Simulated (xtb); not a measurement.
# One shape, several levels: CH3F2OSi (SMILES CO[Si](F)F)

We compute a comparison of 3 runs (GFN-FF, GFN0-xTB, GFN1-xTB) of CH3F2OSi. 

The calculation is run with xtb 6.7.1.

2 further runs of the same task are left out: 1 that didn't finish, 1 set aside as unsound or not needed.

**1. The system as given**

CH3F2OSi: 8 atoms, total charge 0, spin state doublet. SMILES: `CO[Si](F)F`. The shape was relaxed beforehand at GFN2-xTB. This is one conformer, not always the lowest.

Bond lengths: C1–O2 1.422 Å, O2–Si3 1.595 Å, Si3–F4 1.609 Å, Si3–F5 1.608 Å, C1–H6 1.090 Å, C1–H7 1.090 Å, C1–H8 1.089 Å. Angles: C1–O2–Si3 130.2°, O2–Si3–F4 112.7°, O2–Si3–F5 112.9°, F4–Si3–F5 98.7°, O2–C1–H6 110.3°, O2–C1–H7 110.3°, O2–C1–H8 106.8°, H6–C1–H7 109.5°, H6–C1–H8 109.9°, H7–C1–H8 109.9°.

**2. Energy and forces at GFN-FF (run 1)**

Input file xcontrol:

```
$chrg 0
$spin 1
$end
```

Input file struc.tmol:

```
$coord
     -0.769458683425     -0.969864138942      1.762434172871  c
      1.126427948367     -1.245650769570     -0.122321972047  o
      1.788890338616      0.505539532860     -2.483780429163  si
     -0.601651003558      0.976667152990     -4.301167837738  f
      2.343902901418      3.389110420949     -1.700224388848  f
     -0.489042223792      0.782138745721      2.808114123933  h
     -2.640004087886     -0.965309898981      0.900926929915  h
     -0.585210386274     -2.580345434132      3.030364813450  h
$end
```

The run is started by

```console
$ xtb -I xcontrol --grad --gfnff -- struc.tmol | tee xtb.out
```

Output:

```text
* xtb version 6.7.1
[...]
         ::                     SUMMARY                     ::
         :::::::::::::::::::::::::::::::::::::::::::::::::::::
         :: total energy              -0.923088878319 Eh    ::
         :: gradient norm              0.083879338090 Eh/a0 ::
         ::.................................................::
         :: bond energy               -0.886228555015 Eh    ::
         :: angle energy               0.023710431605 Eh    ::
         :: torsion energy             0.000002892094 Eh    ::
         :: repulsion energy           0.057190982819 Eh    ::
         :: electrostat energy        -0.114737860522 Eh    ::
         :: dispersion energy         -0.002819678260 Eh    ::
         :: HB energy                  0.000000000000 Eh    ::
         :: XB energy                  0.000000000000 Eh    ::
         :: bonded atm energy         -0.000207091040 Eh    ::
         :: external energy            0.000000000000 Eh    ::
         :: add. restraining           0.000000000000 Eh    ::
         :: total charge               0.000000000000 e     ::
[...]
molecular dipole:
                 x           y           z       tot (Debye)
 q only:       -0.078      -0.901       0.922       3.282
           -------------------------------------------------
          | TOTAL ENERGY               -0.923088878319 Eh   |
          | GRADIENT NORM               0.083879338090 Eh/α |
           -------------------------------------------------
########################################################################
[WARNING] Runtime exception occurred
-1- gfnff_setup: Could not read topology file.
########################################################################
[...]
```

Standard error:

```text
normal termination of xtb
```

Wall time 0.014 s (1 thread of Arm Neoverse V1, shared host).

**3. Energy and gradient at GFN0-xTB (run 2)**

Input file coord:

```
$coord
     -0.769458683425     -0.969864138942      1.762434172871  c
      1.126427948367     -1.245650769570     -0.122321972047  o
      1.788890338616      0.505539532860     -2.483780429163  si
     -0.601651003558      0.976667152990     -4.301167837738  f
      2.343902901418      3.389110420949     -1.700224388848  f
     -0.489042223792      0.782138745721      2.808114123933  h
     -2.640004087886     -0.965309898981      0.900926929915  h
     -0.585210386274     -2.580345434132      3.030364813450  h
$end
```

The run is started by

```console
$ xtb coord --grad -c 0 --uhf 1 --gfn 0 > xtb.out 2> xtb.err
```

Output:

```text
* xtb version 6.7.1
[...]
          :  # basis functions                  32          :
[...]
          :  # electrons                        31          :
[...]
 Zeroth order Hamiltonian       ...        0 min,  0.000 sec ( 14.904%)
[...]
         ::                     SUMMARY                     ::
         :::::::::::::::::::::::::::::::::::::::::::::::::::::
         :: total energy             -16.547149178580 Eh    ::
         :: gradient norm              0.028293581895 Eh/a0 ::
         :: HOMO-LUMO gap              3.566834583298 eV    ::
         ::.................................................::
         :: H0 energy                -16.510385746063 Eh    ::
         :: repulsion energy           0.124795845705 Eh    ::
         :: electrostat energy        -0.147072889931 Eh    ::
         :: -> Gsolv                   0.000000000000 Eh    ::
         ::    -> Gsasa                0.000000000000 Eh    ::
         ::    -> Gshift               0.000000000000 Eh    ::
         :: dispersion energy         -0.001745876133 Eh    ::
         :: short-range corr.         -0.012740512157 Eh    ::
         :: add. restraining           0.000000000000 Eh    ::
         :: total charge              -0.000000000000 e     ::
         :::::::::::::::::::::::::::::::::::::::::::::::::::::
[...]
        16        1.0000           -0.3301754              -8.9845 (HOMO)
        17                         -0.1990966              -5.4177 (LUMO)
[...]
     #   Z          covCN         q      C6AA      α(0)
     1   6          3.676    -0.014    23.515     7.026
     2   8          1.619    -0.507    22.883     6.469
     3  14          2.233     0.763   192.391    29.050
     4   9          0.705    -0.277    12.124     4.012
     5   9          0.705    -0.277    12.125     4.012
     6   1          0.925     0.101     1.775     2.084
     7   1          0.925     0.101     1.775     2.083
     8   1          0.925     0.110     1.694     2.035
[...]
          | TOTAL ENERGY              -16.547149178580 Eh   |
          | GRADIENT NORM               0.028293581895 Eh/α |
          | HOMO-LUMO GAP               3.566834583298 eV   |
           -------------------------------------------------
[...]
```

Standard error:

```text
normal termination of xtb
```

Run time: 0.022 s. Hardware: 1 thread of Arm Neoverse V1, shared host.

**4. Energy and gradient at GFN1-xTB (run 3)**

Input file geom.xyz:

```xyz
8

C     -0.40718000    -0.51323000     0.93264000
O      0.59608000    -0.65917000    -0.06473000
Si     0.94664000     0.26752000    -1.31436000
F     -0.31838000     0.51683000    -2.27608000
F      1.24034000     1.79344000    -0.89972000
H     -0.25879000     0.41389000     1.48599000
H     -1.39703000    -0.51082000     0.47675000
H     -0.30968000    -1.36546000     1.60360000
```

The run is started by

```console
$ xtb --grad --gfn 1 --json --uhf 1 -- geom.xyz > xtb.out
```

Output:

```text
* xtb version 6.7.1
[...]
          :  # basis functions                  32          :
[...]
          :  # electrons                        31          :
[...]
          :  Hamiltonian                  GFN1-xTB          :
[...]
          :  net charge                          0          :
          :  unpaired electrons                  1          :
[...]
   *** convergence criteria satisfied after 10 iterations ***
[...]
         ::                     SUMMARY                     ::
         :::::::::::::::::::::::::::::::::::::::::::::::::::::
         :: total energy             -20.700892704339 Eh    ::
         :: gradient norm              0.033259394551 Eh/a0 ::
         :: HOMO-LUMO gap              5.703340947661 eV    ::
         ::.................................................::
         :: SCC energy               -20.799253371138 Eh    ::
         :: -> electrostatic           0.056044685321 Eh    ::
         :: repulsion energy           0.100433127109 Eh    ::
         :: dispersion energy         -0.002072460310 Eh    ::
         :: halogen bond corr.         0.000000000000 Eh    ::
         :: add. restraining           0.000000000000 Eh    ::
         :: total charge              -0.000000000000 e     ::
         :::::::::::::::::::::::::::::::::::::::::::::::::::::
[...]
        16        1.0000           -0.3587182              -9.7612 (HOMO)
        17                         -0.1491242              -4.0579 (LUMO)
[...]
     #   Z sym  total        # sym  WBO       # sym  WBO       # sym  WBO
 ---------------------------------------------------------------------------
     1   6      3.901 --     8      0.987     6      0.987     7      0.987
                             2      0.888
     2   8      2.355 --     3      1.375     1      0.888
     3  14      3.922 --     2      1.375     5      1.243     4      1.243
     4   9      1.303 --     3      1.243
     5   9      1.304 --     3      1.243
     6   1      1.007 --     1      0.987
     7   1      1.006 --     1      0.987
     8   1      1.017 --     1      0.987
 ---------------------------------------------------------------------------
[...]
          | TOTAL ENERGY              -20.700892704339 Eh   |
          | GRADIENT NORM               0.033259394551 Eh/α |
          | HOMO-LUMO GAP               5.703340947661 eV   |
           -------------------------------------------------
[...]
```

Standard error:

```text
normal termination of xtb
```

Wall time 0.022 s (1 thread of Arm Neoverse V1, shared host).

**5. All runs side by side**

```csv
run,level,energy (Eh),dipole moment (D),dispersion energy (kJ/mol),largest force (eV/Å),wall time
1,GFN-FF,-0.923089,3.28,-7.40,3.138,0.014 s
2,GFN0-xTB,-16.547149,2.57,-4.58,0.959,0.022 s
3,GFN1-xTB,-20.700893,2.07,-5.44,1.411,0.022 s
```

**6. Outcome**

| quantity | value |
| --- | --- |
| run 3: total energy | -20.70089 Eh |
| run 3: dipole moment | 2.07 D |
| run 3: HOMO energy (partly filled) | -9.76 eV |
| run 3: LUMO energy | -4.06 eV |
| run 3: dispersion energy | -5.44 kJ/mol |
| run 3: largest force on an atom | 1.411 eV/Å |

What this shows: The dipole moment (its size) runs from 2.07 D (GFN1-xTB) to 3.28 D (GFN-FF). Force-field and semi-empirical energies have zeros of their own, so their totals don't compare. All runs together took 0.058 s, the longest 0.022 s.
